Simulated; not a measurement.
**Two self-consistent states of MnO, rocksalt type**

An SCF can end in more than one state. 

Program: an electronic-structure code. Level of theory: DFT, PBE, plane waves, PAW. These are calculated values, not measurements.

### 1 The system as given

Symmetry: Fm-3m, No. 225, cubic system. The conventional cell has a = 4.534 Å, b = 4.534 Å, c = 4.534 Å, α = 90.00°, β = 90.00°, γ = 90.00°. Mn (site symmetry m-3m) has 6 O at 2.27 Å as nearest neighbours. O (site symmetry m-3m) is surrounded by 6 Mn at 2.27 Å.

Symmetry-reduced, conventional setting; the input below types the cell that was run:

```cif
data_structure
_symmetry_space_group_name_H-M 'Fm-3m'
_symmetry_Int_Tables_number 225
_cell_length_a 4.5336
_cell_length_b 4.5336
_cell_length_c 4.5336
_cell_angle_alpha 90.000
_cell_angle_beta 90.000
_cell_angle_gamma 90.000
_cell_volume 93.18
loop_
_atom_site_label
_atom_site_type_symbol
_atom_site_symmetry_multiplicity
_atom_site_Wyckoff_symbol
_atom_site_fract_x
_atom_site_fract_y
_atom_site_fract_z
_atom_site_occupancy
Mn1 Mn 4 a 0.00000 0.00000 0.00000 1
O1 O 4 b 0.00000 0.50000 0.00000 1
```

The states: A, Mn1 up, Mn2 up (collinear spin); B, Mn1 up, Mn2 down (collinear spin). Each run reads its own saved solution as saved_state.

### 2 State A: the run

File input.yaml:

```yaml
crystal:
  lattice:
    - [2.26679617, 2.26679617, 0.0]
    - [-2.26679617, 2.26679617, 0.0]
    - [0.0, 0.0, 4.53359234]
  atoms:
    - { symbol: Mn, position: [0.0, 0.0, 0.0], spin: 5.0 }
    - { symbol: Mn, position: [0.5, 0.5, 0.5], spin: 5.0 }
    - { symbol: O, position: [0.0, 0.0, 0.5] }
    - { symbol: O, position: [0.5, 0.5, 0.0] }
kpoints:
  mp_grid: { grid: [7, 7, 5], shift: [0, 0, 0] }
magnetization:
  spin_polarized: true
scf:
  occupations: { method: fermi_dirac, width: 0.012 }
  lower_state_search: "off"
  max_iter: 200
hamiltonian:
  pseudopotentials: { kind: paw }
  xc: pbe
basis:
  ecutwfc: 420
  fft_grid_basis: typed
output:
  forces: true
  stress: true
  eigenvalues: true
  bader: true
  populations: true
  elf: true
  write_potential: true
  volumetric_format: npy
  dos:
    e_range: [-12, 8]
    de: 0.05
    projected: { site_lists: { Mn: [Mn], O: [O] } }
checkpoint:
  read: saved_state
```

### 4 State B: the run

Changes to input.yaml since step 2:

```diff
@@ -7,3 +7,3 @@
     - { symbol: Mn, position: [0.0, 0.0, 0.0], spin: 5.0 }
-    - { symbol: Mn, position: [0.5, 0.5, 0.5], spin: 5.0 }
+    - { symbol: Mn, position: [0.5, 0.5, 0.5], spin: -5.0 }
     - { symbol: O, position: [0.0, 0.0, 0.5] }
@@ -12,2 +12,13 @@
   mp_grid: { grid: [7, 7, 5], shift: [0, 0, 0] }
+  band_path:
+    path:
+      - [0.0, 0.0, 0.0]
+      - [0.5, 0.5, 0.0]
+      - [0.625, 0.375, 0.25]
+      - [0.75, 0.0, 0.0]
+      - [0.0, 0.0, 0.0]
+      - [0.5, 0.0, 0.5]
+      - [0.75, 0.25, 0.0]
+      - [0.5, 0.5, 0.0]
+    npoints: 8
 magnetization:
```

(Steps that only read results are left out.)

**Question.** What will these runs give? Wanted: for each run, free energy; largest site moment; size of the net moment; gap; pressure; largest force.

**Answer**, as computed:

```
state  free energy (meV/atom)  largest site moment (μB)  size of the net moment (μB/cell)  gap (eV)  pressure (GPa)  largest force (eV/Å)  SCF cycles
    A                    41.9                      4.20                              9.89     metal            -5.1                  0.00          11
    B                     0.0                      4.19                              0.00     metal            -6.6                  0.00           9
```

State B wins by 41.9 meV per atom over A. At the same volume their pressures differ by 1.5 GPa. Every run converged, so convergence alone does not show that a state is the lowest.

Keep in mind: a 3d oxide or halide that comes out metallic without a U or exact exchange, which may be an insulator in nature.

Run times: of two timed runs behind this (inputs of 4 atoms), the shorter needed 21 s of wall time and the longer 23 s, on one thread (processor not recorded). The program was a development build.
